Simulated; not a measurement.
# Mn3O: one candidate structure, part 2 of 4

Aim: relax Mn3O from this start, Ni3Sn (D0_19) type (P6_3/mmc, No. 194), and see where it ends.

DFT PBE, scalar-relativistic, plane waves, PAW. Earlier steps stand in the parts before.

## 3. A loose first relaxation

File input.yaml:

```yaml
crystal:
  lattice:
    - [5.1433866016, 0.0, 0.0]
    - [-2.5716933008, 4.4543034585, 0.0]
    - [0.0, 0.0, 4.1283613328]
  atoms:
    - { symbol: Mn, position: [0.833, 0.666, 0.25], spin: 1.92 }
    - { symbol: Mn, position: [0.167, 0.833, 0.75], spin: 1.92 }
    - { symbol: Mn, position: [0.334, 0.167, 0.25], spin: 1.92 }
    - { symbol: Mn, position: [0.167, 0.334, 0.75], spin: 1.92 }
    - { symbol: Mn, position: [0.833, 0.167, 0.25], spin: 1.92 }
    - { symbol: Mn, position: [0.666, 0.833, 0.75], spin: 1.92 }
    - { symbol: O, position: [0.3333333333, 0.6666666667, 0.25] }
    - { symbol: O, position: [0.6666666667, 0.3333333333, 0.75] }
basis:
  ecutwfc: 420
kpoints:
  mp_grid: { grid: [6, 6, 4] }
hamiltonian:
  xc: pbe
scf:
  occupations: { method: gaussian, width: 0.1 }
  lower_state_search: "off"
output:
  forces: true
  stress: true
  eigenvalues: true
  populations: true
magnetization:
  spin_polarized: true
relax:
  adjacent_minimum: "off"
  f_tol: 0.04
  max_steps: 70
  cell: { stress_tol: 0.4 }
```

Launch:

```console
dft run input.yaml --threads 1 --pin off --max-ram 2560MiB --backend cpu --events-out ev --progress --plain --runs-dir out
```

Log:

```text
Warning: RAYON_NUM_THREADS=1 ignored (pool sized by the plan → 1); use --threads N
Engine: dft, aarch64-unknown-linux-gnu
Pseudopotentials: kind: paw
Pseudopotential: Mn, paw, valence charge 15, recommended cutoff 420 eV (normal), Mn.paw
Pseudopotential: O, paw, valence charge 6, recommended cutoff 420 eV (normal), O.paw
Functional definition: PBE
  parameter kappa = 0.804
  parameter beta = 0.06672455060314922
  exchange = pbe_x(kappa = kappa, mu = beta*pi^2/3)
  correlation = pbe_c(beta = beta)
Crystal: 8 atoms, lattice volume = 94.582 Å³
Basis set: ecut = 420 eV, 1843 PW (Γ), exchange–correlation on 72×72×60 points (8 copies of the dense FFT grid, shifted against one another)
Bands: 69, of which v1, the nominal top of the filled ones, is band 51 counted from 1 (50 counted from 0)
Symmetry: 24 space group operations
Space group: P63/mmc (ITA 194), of the structure as read, at distance tolerance 4.6e-5 Å
Magnetic group: BNS 194.263 (UNI 1493), of the structure as read, at distance tolerance 4.6e-5 Å
k-points: 21 of 144
Non-local potential: Mn, projectors of the file, l = 0: 3, l = 1: 2, l = 2: 3, l = 3: 1
Non-local potential: O, projectors of the file, l = 0: 2, l = 1: 2, l = 2: 1
PAW form: soft (Blöchl's): semilocal exchange-correlation on the pseudo side does not see the compensation charge
PAW one-centre angular grid: Mn, 590 points (default); XC on 64 Gauss nodes
PAW one-centre angular grid: O, 110 points (default); XC on 64 Gauss nodes
Initial density: superposition of atomic densities (chi_scale 0.1, normalization cell, long waves kept (reshape's long-wave potential 0.12 eV rms))
Starting moments: Σ|m| = 11.52 μB on 6 of 8 sites
Initial wavefunctions: pseudopotential atomic-orbital guess
Functional: x = pbe(κ = 0.804, μ = 0.2195149727645171), c = pbe(β = 0.06672455060314922)
SCF iter   1: F=—  HF=-24551.088535 eV  |F-HF|=—  |Δ(HF+E_count)|=         —  Δρ=2.54e-1 (↑2.54e-1 ↓2.10e-1)  dr2=2.97e2  dr2_m=1.25e0  M=12.381 μB ∫|m|=12.836 μB  β_m=1.00  ethr=3.10e-3  ⟨swp⟩=4.7  Hψ=8807  notcnv=0  defer=8
preconditioner: auto → Kerker (q_TF=auto, 2.763 Å⁻¹)  [metal: Δε(μ)=0.016 eV  Ē_g=5.862 eV  σ=0.100 eV  W_gap=0.09  n_scr=26 (ndim 8)  ℏωp=28.1 eV  f_vac=0.000  D(μ)=8.18/eV (n_scr^D=94)]
spin=Collinear: Kerker preconditioning applied to the charge; magnetization (m = ρ↑ − ρ↓) channel mixes plain (no charge-response kernel on spin).
SCF iter   2: F=—  HF=-24520.967949 eV  |F-HF|=—  |Δ(HF+E_count)|=    3.01e1  Δρ=8.40e-2 (↑8.40e-2 ↓4.17e-2)  dr2=1.22e1  dr2_m=9.39e-1  M=10.313 μB ∫|m|=10.477 μB  β_m=0.30  ethr=3.10e-3  ⟨swp⟩=4.1  Hψ=7674  notcnv=0  defer=264
SCF iter   3: F=—  HF=-24519.589700 eV  |F-HF|=—  |Δ(HF+E_count)|=    1.38e0  Δρ=3.21e-2 (↑3.21e-2 ↓2.81e-2)  dr2=7.26e0  dr2_m=2.07e-1  M=10.693 μB ∫|m|=10.956 μB  β_m=1.00  ethr=3.10e-3  ⟨swp⟩=3.5  Hψ=5510  notcnv=0  defer=256
SCF iter   4: F=—  HF=-24518.490620 eV  |F-HF|=—  |Δ(HF+E_count)|=    1.10e0  Δρ=2.49e-2 (↑2.49e-2 ↓1.31e-2)  dr2=1.34e0  dr2_m=7.28e-2  M=11.231 μB ∫|m|=11.363 μB  β_m=1.00  ethr=3.10e-3  ⟨swp⟩=3.4  Hψ=4757  notcnv=0  defer=255
SCF iter   5: F=—  HF=-24518.212011 eV  |F-HF|=—  |Δ(HF+E_count)|=   2.79e-1  Δρ=1.91e-2 (↑1.91e-2 ↓9.38e-3)  dr2=4.04e-1  dr2_m=4.32e-2  M=10.872 μB ∫|m|=10.988 μB  β_m=0.30  ethr=1.32e-3  ⟨swp⟩=3.0  Hψ=5304  notcnv=0  defer=256
SCF iter   6: F=—  HF=-24518.191224 eV  |F-HF|=—  |Δ(HF+E_count)|=   2.08e-2  Δρ=4.77e-3 (↑4.77e-3 ↓3.92e-3)  dr2=2.85e-2  dr2_m=3.83e-3  M=11.098 μB ∫|m|=11.208 μB  β_m=0.30  ethr=3.96e-4  ⟨swp⟩=2.3  Hψ=4382  notcnv=0  defer=256
SCF iter   7: F=—  HF=-24518.234801 eV  |F-HF|=—  |Δ(HF+E_count)|=   4.36e-2  Δρ=2.32e-3 (↑2.32e-3 ↓2.26e-3)  dr2=1.37e-3  dr2_m=3.66e-3  M=11.071 μB ∫|m|=11.183 μB  β_m=0.30  ethr=2.79e-5  ⟨swp⟩=2.7  Hψ=5151  notcnv=0  defer=259
Mixer restart at iter 7: flushing history
spin-set hold released at iteration 7 (site moments contracting): the magnetisation degrees of freedom join the quasi-Newton model from the next iteration; the mixer history was flushed
SCF iter   8: F=—  HF=-24518.258088 eV  |F-HF|=—  |Δ(HF+E_count)|=   2.33e-2  Δρ=2.11e-3 (↑1.78e-3 ↓2.11e-3)  dr2=1.66e-3  dr2_m=2.73e-3  M=11.077 μB ∫|m|=11.189 μB  β_m=0.65  ethr=1.34e-6  ⟨swp⟩=2.0  Hψ=4142  notcnv=0  defer=259
SCF iter   9: F=—  HF=-24518.290560 eV  |F-HF|=—  |Δ(HF+E_count)|=   3.25e-2  Δρ=2.63e-3 (↑2.63e-3 ↓1.34e-3)  dr2=1.06e-2  dr2_m=9.24e-4  M=11.060 μB ∫|m|=11.171 μB  β_m=0.54  ethr=1.34e-6  ⟨swp⟩=2.8  Hψ=5552  notcnv=0  defer=259
SCF iter  10: F=—  HF=-24518.289626 eV  |F-HF|=—  |Δ(HF+E_count)|=   9.34e-4  Δρ=7.06e-4 (↑7.06e-4 ↓7.03e-4)  dr2=1.85e-4  dr2_m=3.64e-4  M=11.061 μB ∫|m|=11.173 μB  β_m=0.77  ethr=1.34e-6  ⟨swp⟩=2.1  Hψ=4659  notcnv=0  defer=254
SCF iter  11: F=—  HF=-24518.290058 eV  |F-HF|=—  |Δ(HF+E_count)|=   4.32e-4  Δρ=3.25e-4 (↑3.25e-4 ↓3.14e-4)  dr2=1.04e-4  dr2_m=5.87e-5  M=11.053 μB ∫|m|=11.165 μB  β_m=0.88  ethr=1.82e-7  ⟨swp⟩=2.5  Hψ=5253  notcnv=0  defer=252
SCF iter  12: F=—  HF=-24518.290126 eV  |F-HF|=—  |Δ(HF+E_count)|=   6.79e-5  Δρ=1.83e-4 (↑1.83e-4 ↓6.96e-5)  dr2=2.18e-5  dr2_m=8.59e-6  M=11.041 μB ∫|m|=11.153 μB  β_m=0.86  ethr=1.02e-7  ⟨swp⟩=2.2  Hψ=4782  notcnv=0  defer=252
SCF iter  13: F=—  HF=-24518.290112 eV  |F-HF|=—  |Δ(HF+E_count)|=   1.34e-5  Δρ=3.61e-5 (↑3.36e-5 ↓3.61e-5)  dr2=8.78e-7  dr2_m=7.14e-7  M=11.040 μB ∫|m|=11.152 μB  β_m=0.93  ethr=2.14e-8  ⟨swp⟩=2.7  Hψ=5034  notcnv=0  defer=252
SCF iter  14: F=—  HF=-24518.290113 eV  |F-HF|=—  |Δ(HF+E_count)|=   3.21e-7  Δρ=1.68e-5 (↑1.68e-5 ↓1.62e-5)  dr2=3.21e-7  dr2_m=1.63e-7  M=11.039 μB ∫|m|=11.151 μB  β_m=0.97  ethr=8.61e-10  ⟨swp⟩=2.3  Hψ=4098  notcnv=0  defer=252
SCF iter  15: F=—  HF=-24518.290113 eV  |F-HF|=—  |Δ(HF+E_count)|=   8.14e-8  Δρ=1.52e-5 (↑1.52e-5 ↓3.46e-6)  dr2=1.63e-7  dr2_m=4.91e-8  M=11.038 μB ∫|m|=11.150 μB  β_m=0.98  ethr=3.15e-10  ⟨swp⟩=2.0  Hψ=3635  notcnv=0  defer=252
SCF iter  16: F=-24518.290113 eV  HF=-24518.290113 eV  |F-HF|=5.76e-8  |Δ(HF+E_count)|=   2.09e-9  Δρ=7.84e-6 (↑7.84e-6 ↓1.68e-6)  dr2=5.87e-8  dr2_m=1.02e-8  M=11.038 μB ∫|m|=11.150 μB  ethr=9.80e-11  ⟨swp⟩=9.5  Hψ=10967  notcnv=0
SCF 1 converged in 16 iterations: F = -24518.290113 eV  dr2 = 5.87e-8
relax step   1: F+E_penalty+E_count = -24518.29011279 eV  Δ(F+E_penalty+E_count) = +0.000e0 eV  max|allowed force component| = 5.755e-1 eV/Å  Δτ_max = 0.0000 Å  P = -16.323 GPa  Ω = 94.582 Å³  (16 SCF iters, dr2 threshold 1.00e-7 eV, accepted)
[... from here on, the SCF cycles and remarks between the steps are left out ...]
relax step   2: F+E_penalty+E_count = -24518.92672767 eV  Δ(F+E_penalty+E_count) = -6.366e-1 eV  max|allowed force component| = 2.390e-1 eV/Å  Δτ_max = 0.0097 Å  P = -5.304 GPa  Ω = 86.959 Å³  energy of the carried Pulay correction = +1.514e-2 eV  (10 SCF iters, dr2 threshold 8.00e-7 eV, accepted)
relax step   3: F+E_penalty+E_count = -24519.07128251 eV  Δ(F+E_penalty+E_count) = -1.446e-1 eV  max|allowed force component| = 2.267e-1 eV/Å  Δτ_max = 0.0102 Å  P = +3.205 GPa  Ω = 82.918 Å³  energy of the carried Pulay correction = +2.369e-2 eV  (12 SCF iters, dr2 threshold 8.00e-7 eV, accepted)
relax step   4: F+E_penalty+E_count = -24519.14827691 eV  Δ(F+E_penalty+E_count) = -7.699e-2 eV  max|allowed force component| = 6.733e-2 eV/Å  Δτ_max = 0.0121 Å  P = +0.974 GPa  Ω = 83.470 Å³  energy of the carried Pulay correction = +2.250e-2 eV  (9 SCF iters, dr2 threshold 8.00e-7 eV, accepted)
relax step   5: F+E_penalty+E_count = -24519.37131731 eV  Δ(F+E_penalty+E_count) = -2.230e-1 eV  max|allowed force component| = 6.158e-2 eV/Å  Δτ_max = 0.0186 Å  P = +0.359 GPa  Ω = 82.917 Å³  energy of the carried Pulay correction = +2.370e-2 eV  (12 SCF iters, dr2 threshold 8.00e-7 eV, accepted)
relax step   6: F+E_penalty+E_count = -24519.61865191 eV  Δ(F+E_penalty+E_count) = -2.473e-1 eV  max|allowed force component| = 1.377e-1 eV/Å  Δτ_max = 0.0184 Å  P = +0.827 GPa  Ω = 81.736 Å³  energy of the carried Pulay correction = +2.627e-2 eV  (13 SCF iters, dr2 threshold 8.00e-7 eV, accepted)
relax step   7: F+E_penalty+E_count = -24519.89446649 eV  Δ(F+E_penalty+E_count) = -2.758e-1 eV  max|allowed force component| = 3.483e-1 eV/Å  Δτ_max = 0.0209 Å  P = +5.583 GPa  Ω = 80.230 Å³  energy of the carried Pulay correction = +2.960e-2 eV  (11 SCF iters, dr2 threshold 8.00e-7 eV, accepted)
relax step   8: F+E_penalty+E_count = -24520.52581239 eV  Δ(F+E_penalty+E_count) = -6.313e-1 eV  max|allowed force component| = 4.613e-1 eV/Å  Δτ_max = 0.0280 Å  P = +9.491 GPa  Ω = 79.312 Å³  energy of the carried Pulay correction = +3.166e-2 eV  (10 SCF iters, dr2 threshold 8.00e-7 eV, accepted)
relax step   9: F+E_penalty+E_count = -24521.71127777 eV  Δ(F+E_penalty+E_count) = -1.185e0 eV  max|allowed force component| = 5.408e-1 eV/Å  Δτ_max = 0.0294 Å  P = +8.843 GPa  Ω = 78.286 Å³  energy of the carried Pulay correction = +3.399e-2 eV  (14 SCF iters, dr2 threshold 8.00e-7 eV, accepted)
relax step  10: F+E_penalty+E_count = -24522.45853783 eV  Δ(F+E_penalty+E_count) = -7.473e-1 eV  max|allowed force component| = 4.333e-1 eV/Å  Δτ_max = 0.0277 Å  P = +17.894 GPa  Ω = 76.037 Å³  energy of the carried Pulay correction = +3.920e-2 eV  (16 SCF iters, dr2 threshold 8.00e-7 eV, accepted)
relax step  11: F+E_penalty+E_count = -24522.66916478 eV  Δ(F+E_penalty+E_count) = -2.106e-1 eV  max|allowed force component| = 2.718e-3 eV/Å  Δτ_max = 0.0213 Å  P = -3.972 GPa  Ω = 81.120 Å³  energy of the carried Pulay correction = +2.763e-2 eV  (15 SCF iters, dr2 threshold 8.00e-7 eV, accepted)
relax step  12: F+E_penalty+E_count = -24522.76669416 eV  Δ(F+E_penalty+E_count) = -9.753e-2 eV  max|allowed force component| = 5.867e-2 eV/Å  Δτ_max = 0.0030 Å  P = +2.093 GPa  Ω = 79.632 Å³  energy of the carried Pulay correction = +3.094e-2 eV  (13 SCF iters, dr2 threshold 8.00e-7 eV, accepted)
relax step  13: F+E_penalty+E_count = -24522.76813517 eV  Δ(F+E_penalty+E_count) = -1.441e-3 eV  max|allowed force component| = 5.379e-2 eV/Å  Δτ_max = 0.0006 Å  P = -1.296 GPa  Ω = 80.503 Å³  energy of the carried Pulay correction = +2.899e-2 eV  (12 SCF iters, dr2 threshold 8.00e-7 eV, accepted)
relax step  14: F+E_penalty+E_count = -24522.77108858 eV  Δ(F+E_penalty+E_count) = -2.953e-3 eV  max|allowed force component| = 4.645e-3 eV/Å  Δτ_max = 0.0026 Å  P = +0.002 GPa  Ω = 80.168 Å³  energy of the carried Pulay correction = +2.974e-2 eV  (12 SCF iters, dr2 threshold 8.00e-7 eV, accepted)
relax step  15: F+E_penalty+E_count = -24523.23646508 eV  Δ(F+E_penalty+E_count) = -4.654e-1 eV  max|allowed force component| = 1.392e-2 eV/Å  Δτ_max = 0.0000 Å  P = +7.181 GPa  Ω = 80.168 Å³  stress off target by 1.07e1 GPa  SCF on the basis re-selected at this cell (its energy is not comparable with the rows above)  (9 SCF iters)
relax step  16: F+E_penalty+E_count = -24523.33687020 eV  Δ(F+E_penalty+E_count) = -1.004e-1 eV  max|allowed force component| = 1.085e-2 eV/Å  Δτ_max = 0.0004 Å  P = +1.998 GPa  Ω = 82.057 Å³  energy of the carried Pulay correction = -3.994e-3 eV  (15 SCF iters, dr2 threshold 8.00e-7 eV, accepted)
relax step  17: F+E_penalty+E_count = -24523.34545153 eV  Δ(F+E_penalty+E_count) = -8.581e-3 eV  max|allowed force component| = 9.524e-4 eV/Å  Δτ_max = 0.0008 Å  P = +0.014 GPa  Ω = 82.864 Å³  energy of the carried Pulay correction = -5.673e-3 eV  (14 SCF iters, dr2 threshold 8.00e-7 eV, accepted)
relax step  18: F+E_penalty+E_count = -24523.35318523 eV  Δ(F+E_penalty+E_count) = -7.734e-3 eV  max|allowed force component| = 7.982e-4 eV/Å  Δτ_max = 0.0000 Å  P = +0.163 GPa  Ω = 82.864 Å³  stress off target by 2.12e-1 GPa  SCF on the basis re-selected at this cell (its energy is not comparable with the rows above)  (5 SCF iters)
basis re-selected at this cell: Δ(F+E_penalty+E_count) = -7.734e-3 eV, ΔP = +0.149 GPa vs the last step (what re-selecting the basis moved, of the pressure what is left beyond the Pulay correction that the steps carried, after the strain that the cell walked since its last selection, with what the two solves' SCF thresholds leave and, on support functions, any second-order correction that the steps lacked; it is no measure of the basis error at this ecutwfc). This SCF's stress stands 2.12e-1 GPa from its target on what of the cell is left free (relax.cell.stress_tol is 4.00e-1 GPa) and its largest allowed force component is 7.98e-4 eV/Å (relax.f_tol is 4.00e-2 eV/Å): within both
SCF converged after 5 iterations
Magnetization: 0.0005 μB (51.0003 up, 50.9997 down)
Absolute magnetization: 0.0005 μB (∫|ρ↑−ρ↓|, with the PAW one-centre terms)
Spin contamination: 0.0000 ħ² per cell (⟨S²⟩ above its minimum at these occupations)
Per-site moments (μB) at R_I (Å): [(7.781082775117036e-5, 0.8354960116664645), (7.781082775101959e-5, 0.8354960116664641), (7.781082775071628e-5, 0.8354960116664645), (7.781082775112405e-5, 0.8354960116664645), (7.78108277507896e-5, 0.8354960116664639), (7.781082775109602e-5, 0.8354960116664647), (3.87546506807964e-6, 0.8354960116664641), (3.875465068161898e-6, 0.8354960116664639)]
Free energy (F): -24523.353185 eV
Harris-Foulkes:  -24523.353185 eV  (|F-HF|=9.82e-10)
Internal energy: -24523.299593 eV  (E = F + TS)
E sigma→0 (E₀):  -24523.326389 eV
Entropy (-TS):   -0.053592 eV (-6.699 meV/atom)
Fermi energy:    17.654856 eV
--- Per-component energies (eV) ---
  E_band       = -1133.819772
  E_kinetic    = 2204.937204
  E_local      = -11215.984233  (includes V_loc(G=0)·N_el)
  E_nonlocal   = 1532.686911
  E_hartree    = 4632.814516
  E_xc         = -837.050535
  E_vxc        = -1071.930024  (∫ρ·V_xc dr)
  E_paw        = -8105.981632  (= ΣΔE_a)
  E_vpaw       = -1849.168750  (= ΣTr[D̂ρ^β])
  E_aug_tail   = 0.004777  (compensation charges beyond the density's cutoff)
  E_ewald      = -12734.726602
  E_smearing   = -0.053592  (= −TS)
  E_closure    = -0.000000  (closes the sum)
  Σ components = -24523.353185   (vs F -24523.353185, Δ=0.00e0)
--- Forces (eV/Å), atoms counted from 1 ---
  atom   1  Mn    -0.00000000     0.00079825     0.00000000
  atom   2  Mn    -0.00069130     0.00039912     0.00000000
  atom   3  Mn    -0.00069130    -0.00039912     0.00000000
  atom   4  Mn    -0.00000000    -0.00079825     0.00000000
  atom   5  Mn     0.00069130    -0.00039912     0.00000000
  atom   6  Mn     0.00069130     0.00039912     0.00000000
  atom   7  O      0.00000000    -0.00000000     0.00000000
  atom   8  O     -0.00000000     0.00000000     0.00000000
  max |Σ_I F_I| component: 7.84e-18 eV/Å
--- Stress (GPa, compression-positive) ---
        0.212086       0.000000       0.000000
        0.000000       0.212086       0.000000
        0.000000       0.000000       0.064595
  P = ⅓ Tr σ = 0.1629 GPa (1.629 kbar)
--- Band table (eV; the first three rows and the last of 42) ---
  k-point 0 ↑: bands = ["-61.8392", "-61.7786", "-61.7786", "-61.6806", "-61.6806", "-61.6418", "-30.8158", "-30.7899", "-30.7061", "-30.7061", "-30.6918", "-30.6918", "-30.4800", "-30.4421", "-30.4024", "-30.4024", "-30.3655", "-30.3655", "-30.2334", "-30.2334", "-30.2073", "-30.2073", "-30.1762", "-30.0635", "-3.9587", "-3.8107", "9.4578", "9.4578", "9.9143", "9.9143", "11.8650", "12.3321", "12.5447", "13.7320", "13.8359", "13.8359", "13.8413", "14.9037", "14.9037", "16.1372", "16.3310", "16.5345", "16.5847", "16.5847", "16.7078", "16.7078", "16.8329", "16.8329", "16.9507", "16.9507", "16.9630", "16.9630", "17.1848", "17.1848", "18.3451", "18.3451", "18.4367", "18.5199", "18.8533", "18.9360", "18.9360", "19.5306", "19.5707", "19.5707", "19.9633", "20.9374", "20.9374", "22.1157", "25.2347"]
[... 3 lines left out ...]
--- Relaxed structure (16 steps of the walk, 16 accepted, 2 SCFs on fresh bases) ---
  F+E_penalty+E_count = -24523.35318523 eV   max|allowed force component| = 7.982e-4 eV/Å   (the final SCF, on the basis selected at the relaxed cell)
  cell:  # Å, volume = 82.8639 Å³
    - [6.214871485714886, 0.0, 0.0]
    - [-3.107435742857443, 5.382236587884628, 0.0]
    - [0.0, 0.0, 2.4772538741071655]
  atoms:
    - { symbol: Mn, position: [0.8155424979412347, 0.6310849958824694, 0.25] }
    - { symbol: Mn, position: [0.18445750205876554, 0.8155424979412347, 0.7499999999999999] }
    - { symbol: Mn, position: [0.3689150041175308, 0.18445750205876543, 0.25] }
    - { symbol: Mn, position: [0.18445750205876543, 0.36891500411753086, 0.7499999999999999] }
    - { symbol: Mn, position: [0.8155424979412345, 0.18445750205876543, 0.25] }
    - { symbol: Mn, position: [0.6310849958824694, 0.8155424979412347, 0.7499999999999999] }
    - { symbol: O, position: [0.3333333333333333, 0.6666666666666667, 0.25] }
    - { symbol: O, position: [0.6666666666666667, 0.33333333333333337, 0.7499999999999999] }
--- Löwdin populations: 8 sites ---
  site symbol       q [e]    m [muB]
     0     Mn     14.6354     0.0001
     1     Mn     14.6354     0.0001
     2     Mn     14.6354     0.0001
     3     Mn     14.6354     0.0001
     4     Mn     14.6354     0.0001
     5     Mn     14.6354     0.0001
     6      O      6.6841     0.0000
     7      O      6.6841     0.0000
  spilling = 0.008031 (of n_electrons = 102.000000)
```

It took 18 min on 1 thread of Arm Neoverse N1, shared host; peak memory 0.53 GiB.

The steps of the relaxation:

```
step  E - E(step 1) (eV/cell)  largest force component (eV/Å)  pressure (GPa)  volume (Å³)
   1                   0.0000                          0.5755          -16.32        94.58
   2                  -0.6366                          0.2390           -5.30        86.96
   3                  -0.7812                          0.2267            3.21        82.92
   4                  -0.8582                          0.0673            0.97        83.47
   5                  -1.0812                          0.0616            0.36        82.92
   6                  -1.3285                          0.1377            0.83        81.74
   7                  -1.6044                          0.3483            5.58        80.23
   8                  -2.2357                          0.4613            9.49        79.31
   9                  -3.4212                          0.5408            8.84        78.29
  10                  -4.1684                          0.4333           17.89        76.04
  11                  -4.3791                          0.0027           -3.97        81.12
  12                  -4.4766                          0.0587            2.09        79.63
  13                  -4.4780                          0.0538           -1.30        80.50
  14                  -4.4810                          0.0046            0.00        80.17
  15                  -4.9464                          0.0139            7.18        80.17
  16                  -5.0468                          0.0109            2.00        82.06
  17                  -5.0553                          0.0010            0.01        82.86
  18                  -5.0631                          0.0008            0.16        82.86
```

Step 1 is the start. Steps 15, 18 each repeat the geometry before them on a plane-wave basis chosen anew, so the energy can jump there without any move.

|  | before | after | change |
| --- | --- | --- | --- |
| a (Å) | 5.143 | 6.215 | +20.8 % |
| b (Å) | 5.143 | 6.215 | +20.8 % |
| c (Å) | 4.128 | 2.477 | -40.0 % |
| volume (Å³/atom) | 11.82 | 10.36 | -12.4 % |
| shortest distance (Å) | 2.541 | 2.025 | -20.3 % |
| space group (0.01 Å) | P6_3/mmc | P6_3/mmc | same |

The run keeps the 24 symmetry operations of the start, so it could not have lowered the symmetry.

Site by site:

| atom | Löwdin electrons |
| --- | --- |
| Mn1 | 14.64 |
| Mn2 | 14.64 |
| Mn3 | 14.64 |
| Mn4 | 14.64 |
| Mn5 | 14.64 |
| Mn6 | 14.64 |
| O7 | 6.68 |
| O8 | 6.68 |

The Löwdin counts miss 0.82 of the 102 electrons, which the atomic orbitals do not span, so they are no charges.

[end of part 2 of 4]
